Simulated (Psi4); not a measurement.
# HF/def2-TZVPPD run of KOH (SMILES [OH][K]), part 2 of 2

Psi4 1.11. Earlier steps stand in the parts before.

### 3 The doublet anion: the energy at UHF/def2-TZVPPD

calc.inp reads:

```
memory 1600 mb

molecule geom {
  -1 2
  O     -0.368800     0.046800    -0.196900
  K      1.559600    -0.315600     0.819400
  H     -1.201800     0.204000    -0.635700
  units angstrom
  symmetry c1
}

set basis def2-TZVPPD
set reference uhf
set puream true
set e_convergence 1e-09
set d_convergence 1e-08
set scf_type pk
set maxiter 100

E, wfn = energy('scf', return_wfn=True)
oeprop(wfn, 'DIPOLE', 'WIBERG_LOWDIN_INDICES', 'LOWDIN_CHARGES')
```

Run with:

```sh
psi4 -i calc.inp -o calc.out -n 1
```

calc.out:

```text
Psi4 1.11 release

   => Loading Basis Set <=

    Name: DEF2-TZVPPD
    Role: ORBITAL
    Keyword: BASIS

         ---------------------------------------------------------
                                   SCF
                              UHF Reference
                        1 Threads,   1525 MiB Core
         ---------------------------------------------------------

  ==> Geometry <==

    Molecular point group: c1
    Full point group: C1

    Geometry (in Angstrom), charge = -1, multiplicity = 2:

       Center              X                  Y                   Z               Mass
    ------------   -----------------  -----------------  -----------------  -----------------
         O           -1.499114657981     0.258406629767    -0.000000000000    15.994914619570
         K            0.678502316504    -0.116973607374     0.000000000000    38.963706486400
         H           -2.439663704123     0.421237129984    -0.000000000000     1.007825032230

  Running in c1 symmetry.

  Rotational constants: A = 40145421.82270  B =      0.27339  C =      0.27339 [cm^-1]
  Rotational constants: A = 1203529468567.49731  B =   8195.93300  C =   8195.93294 [MHz]
  Nuclear repulsion =   44.012772891835006

  Charge       = -1
  Multiplicity = 2
  Electrons    = 29
  Nalpha       = 15
  Nbeta        = 14

  ==> Algorithm <==

  SCF Algorithm Type is PK.
  DIIS enabled.
  MOM disabled.
  Fractional occupation disabled.
  Guess Type is SAD.
  Energy threshold   = 1.00e-09
  Density threshold  = 1.00e-08
  Integral threshold = 1.00e-12

  ==> Primary Basis <==

  Basis Set: DEF2-TZVPPD
    Blend: DEF2-TZVPPD
    Number of shells: 35
    Number of basis functions: 93
    Number of Cartesian functions: 103
    Spherical Harmonics?: true
    Max angular momentum: 3

  ==> Integral Setup <==

  Using in-core PK algorithm.
   Calculation information:
      Number of atoms:                   3
      Number of AO shells:              35
      Number of primitives:             64
      Number of atomic orbitals:       103
      Number of basis functions:        93

      Integral cutoff                 1.00e-12
      Number of threads:                 1

  Performing in-core PK
  Using 19110012 doubles for integral storage.
  We computed 188668 shell quartets total.
  Whereas there are 198765 unique shell quartets.

  ==> DiskJK: Disk-Based J/K Matrices <==

    J tasked:                  Yes
    K tasked:                  Yes
    wK tasked:                  No
    Memory [MiB]:             1144
    Schwarz Cutoff:          1E-12

  Minimum eigenvalue in the overlap matrix is 3.1746038695E-04.
  Reciprocal condition number of the overlap matrix is 5.3400136146E-05.
    Using symmetric orthogonalization.

  ==> Pre-Iterations <==

  SCF Guess: Superposition of Atomic Densities via on-the-fly atomic UHF (no occupation information).

   -------------------------
    Irrep   Nso     Nmo
   -------------------------
     A         93      93
   -------------------------
    Total      93      93
   -------------------------

  ==> Iterations <==

                        Total Energy        Delta E     RMS |[F,P]|

   @UHF iter SAD:  -673.77566582956695   -6.73776e+02   0.00000e+00
   @UHF iter   1:  -674.38920326337279   -6.13537e-01   7.74873e-03 DIIS/ADIIS
   @UHF iter   2:  -674.39833099386681   -9.12773e-03   8.16299e-03 DIIS/ADIIS
   @UHF iter   3:  -674.63616229530123   -2.37831e-01   4.96003e-04 DIIS/ADIIS
   @UHF iter   4:  -674.64170415224100   -5.54186e-03   1.50737e-04 DIIS/ADIIS
   @UHF iter   5:  -674.64342351956577   -1.71937e-03   7.76919e-05 DIIS
   @UHF iter   6:  -674.64409149952212   -6.67980e-04   3.53094e-05 DIIS
   @UHF iter   7:  -674.64425283377193   -1.61334e-04   1.34468e-05 DIIS
   @UHF iter   8:  -674.64426775881657   -1.49250e-05   5.30484e-06 DIIS
   @UHF iter   9:  -674.64426826518934   -5.06373e-07   2.78442e-06 DIIS
   @UHF iter  10:  -674.64426850393590   -2.38747e-07   1.15933e-06 DIIS
   @UHF iter  11:  -674.64426855710462   -5.31687e-08   3.41905e-07 DIIS
   @UHF iter  12:  -674.64426856090108   -3.79646e-09   7.44232e-08 DIIS
   @UHF iter  13:  -674.64426856103205   -1.30967e-10   2.26018e-08 DIIS
   @UHF iter  14:  -674.64426856104501   -1.29603e-11   1.15056e-08 DIIS
   @UHF iter  15:  -674.64426856104888   -3.86535e-12   3.65309e-09 DIIS
  Energy and wave function converged.

  ==> Post-Iterations <==

   @Spin Contamination Metric:   4.083799361E-05
   @S^2 Expected:                7.500000000E-01
   @S^2 Observed:                7.500408380E-01
   @S   Expected:                5.000000000E-01
   @S   Observed:                5.000000000E-01

    Orbital Energies [Eh]
    ---------------------

    Alpha Occupied:

       1A   -133.340312     2A    -20.275701     3A    -14.296812
       4A    -11.326516     5A    -11.326516     6A    -11.326259
       7A     -1.559826     8A     -1.018291     9A     -0.769834
      10A     -0.769834    11A     -0.763001    12A     -0.366033
      13A     -0.219748    14A     -0.219748    15A     -0.004108

    Alpha Virtual:

      16A      0.113739    17A      0.113739    18A      0.119751
      19A      0.198050    20A      0.232675    21A      0.236448
      22A      0.236448    23A      0.237420    24A      0.269104
      25A      0.269104    26A      0.290017    27A      0.290017
      28A      0.319996    29A      0.321442    30A      0.321442
      31A      0.449613    32A      0.472564    33A      0.510382
      34A      0.510382    35A      0.547941    36A      0.556274
      37A      0.556274    38A      0.586548    39A      0.586548
      40A      0.653754    41A      0.688255    42A      0.688255
      43A      0.771772    44A      0.817875    45A      0.817875
      46A      1.017980    47A      1.043805    48A      1.043805
      49A      1.143020    50A      1.143020    51A      1.160689
      52A      1.255848    53A      1.406397    54A      1.527966
      55A      1.527966    56A      1.580700    57A      1.580700
      58A      1.662740    59A      1.662740    60A      1.679313
      61A      1.756348    62A      2.044483    63A      2.232353
      64A      2.232353    65A      2.387030    66A      2.387031
      67A      2.709095    68A      3.353145    69A      3.416506
      70A      3.416506    71A      3.772075    72A      3.772075
      73A      3.791523    74A      4.017123    75A      4.442698
      76A      4.442698    77A      4.605994    78A      4.605994
      79A      4.936410    80A      5.697854    81A      5.867387
      82A      5.867387    83A      6.134934    84A      6.134934
      85A      7.185673    86A      7.185673    87A      7.252836
      88A      7.252836    89A      7.393598    90A      7.393598
      91A      7.948332    92A      8.349472    93A     45.483668

    Beta Occupied:

       1A   -133.340068     2A    -20.275702     3A    -14.296414
       4A    -11.326425     5A    -11.326425     6A    -11.325808
       7A     -1.558474     8A     -1.018334     9A     -0.769466
      10A     -0.769466    11A     -0.761564    12A     -0.365653
      13A     -0.220081    14A     -0.220081

    Beta Virtual:

      15A      0.121961    16A      0.130267    17A      0.130267
      18A      0.136891    19A      0.219300    20A      0.240134
      21A      0.252699    22A      0.254027    23A      0.254027
      24A      0.278722    25A      0.278722    26A      0.291712
      27A      0.291712    28A      0.332194    29A      0.332194
      30A      0.334303    31A      0.451034    32A      0.474789
      33A      0.511303    34A      0.511303    35A      0.549634
      36A      0.558278    37A      0.558278    38A      0.589440
      39A      0.589440    40A      0.655704    41A      0.688911
      42A      0.688911    43A      0.773190    44A      0.819514
      45A      0.819514    46A      1.021519    47A      1.044002
      48A      1.044002    49A      1.144416    50A      1.144416
      51A      1.162136    52A      1.256929    53A      1.407111
      54A      1.528288    55A      1.528288    56A      1.581506
      57A      1.581506    58A      1.664220    59A      1.664220
      60A      1.680552    61A      1.756799    62A      2.044939
      63A      2.232312    64A      2.232312    65A      2.387044
      66A      2.387044    67A      2.709232    68A      3.353247
      69A      3.416437    70A      3.416437    71A      3.772098
      72A      3.772098    73A      3.791687    74A      4.017134
      75A      4.442748    76A      4.442748    77A      4.606011
      78A      4.606011    79A      4.936419    80A      5.697857
      81A      5.867306    82A      5.867306    83A      6.134886
      84A      6.134886    85A      7.185551    86A      7.185551
      87A      7.252773    88A      7.252773    89A      7.393626
      90A      7.393626    91A      7.948385    92A      8.349458
      93A     45.483704

    Final Occupation by Irrep:
              A
    DOCC [    14 ]
    SOCC [     1 ]
    NA   [    15 ]
    NB   [    14 ]

  @UHF Final Energy:  -674.64426856104888

   => Energetics <=

    Nuclear Repulsion Energy =             44.0127728918350059
    One-Electron Energy =               -1022.1575807620683918
    Two-Electron Energy =                 303.5005393091846031
    Total Energy =                       -674.6442685610488752

  UHF NO Occupations:
  HONO-2 :   13  A 1.9999940
  HONO-1 :   14  A 1.9999940
  HONO-0 :   15  A 1.0000000
  LUNO+0 :   16  A 0.0000060
  LUNO+1 :   17  A 0.0000060
  LUNO+2 :   18  A 0.0000051
  LUNO+3 :   19  A 0.0000011

Computation Completed

Properties will be evaluated at   0.000000,   0.000000,   0.000000 [a0]

Properties computed using the SCF density matrix

 Multipole Moments:

 ------------------------------------------------------------------------------------
     Multipole            Electronic (a.u.)      Nuclear  (a.u.)        Total (a.u.)
 ------------------------------------------------------------------------------------

 L = 1.  Multiply by 2.5417464519 to convert [e a0] to [Debye]
 Dipole X            :          0.6216895           -2.9121378           -2.2904483
 Dipole Y            :         -0.1075215            0.5026513            0.3951298
 Dipole Z            :         -0.0000001           -0.0000000           -0.0000001
 Magnitude           :                                                    2.3242808

 ------------------------------------------------------------------------------------

	total time  =          3 seconds =       0.05 minutes

Properties will be evaluated at   0.000000,   0.000000,   0.000000 [a0]
OEProp: No title given, name of density matrix used for the following properties is 'SCF alpha density'

 Multipole Moments:

 ------------------------------------------------------------------------------------
     Multipole            Electronic (a.u.)      Nuclear  (a.u.)        Total (a.u.)
 ------------------------------------------------------------------------------------

 L = 1.  Multiply by 2.5417464519 to convert [e a0] to [Debye]
 Dipole X            :          0.6216895           -2.9121378           -2.2904483
 Dipole Y            :         -0.1075215            0.5026513            0.3951298
 Dipole Z            :         -0.0000001           -0.0000000           -0.0000001
 Magnitude           :                                                    2.3242808

 ------------------------------------------------------------------------------------
  Lowdin Charges: (a.u.)
   Center  Symbol    Alpha    Beta     Spin     Total
       1     O     4.26053  4.25626  0.00427 -0.51679
       2     K    10.01434  9.01940  0.99495 -0.03374
       3     H     0.72513  0.72434  0.00079 -0.44948

  Total alpha = 15.00000, Total beta = 14.00000, Total charge = -1.00000

  Wiberg Bond Indices using Orthogonal Lowdin Orbitals:

  Total Bond Index:
  Irrep: 1 Size: 3 x 3

                 1                   2                   3

    1     0.00000000000000     0.93182111056402     2.05187360780928
    2     0.93182111056402     0.00000000000000     0.09074711896938
    3     2.05187360780928     0.09074711896938     0.00000000000000

  Alpha Contribution:
  Irrep: 1 Size: 3 x 3

                 1                   2                   3

    1     0.00000000000000     0.47108982541157     1.02607625849191
    2     0.47108982541157     0.00000000000000     0.04581780989389
    3     1.02607625849191     0.04581780989389     0.00000000000000

  Beta Contribution:
  Irrep: 1 Size: 3 x 3

                 1                   2                   3

    1     0.00000000000000     0.46073128515245     1.02579734931737
    2     0.46073128515245     0.00000000000000     0.04492930907549
    3     1.02579734931737     0.04492930907549     0.00000000000000

  Atomic Valences:

 #  #
 Irrep: 1
      1:    2.983694718373294
      2:    1.022568229533397
      3:    2.142620726778658

    Psi4 run time: 0:00:02.93
```

Wall time 4.5 s (1 thread of Intel Xeon Platinum 8259CL at 2.50GHz (Skylake/Cascade Lake), shared host); peak memory 0.36 GiB.

### 4 What came out

This closing draws on all 2 parts.

At HF/def2-TZVPPD:

| quantity | value |
| --- | --- |
| singlet KOH: total energy | -674.64136 Eh |
| singlet KOH: dipole moment | 7.56 D |
| singlet KOH: HOMO energy | -8.85 eV |
| singlet KOH: LUMO energy | -0.05 eV |
| singlet KOH: HOMO–LUMO gap | 8.80 eV |
| singlet KOH: largest force on an atom | 1.600 eV/Å |
| doublet anion: total energy | -674.64427 Eh |
| doublet anion: HOMO energy (highest over α and β) | -0.11 eV |
| doublet anion: LUMO energy (lowest over α and β) | 3.10 eV |
| doublet anion: ⟨S²⟩ | 0.750 |
| vertical electron affinity (to the doublet anion) | 0.079 eV |

In words: At fixed nuclei the extra electron is bound by 0.08 eV (7.6 kJ/mol). The largest force (singlet KOH) is 1.60 eV/Å: the shape isn't a stationary point for this species at this level.
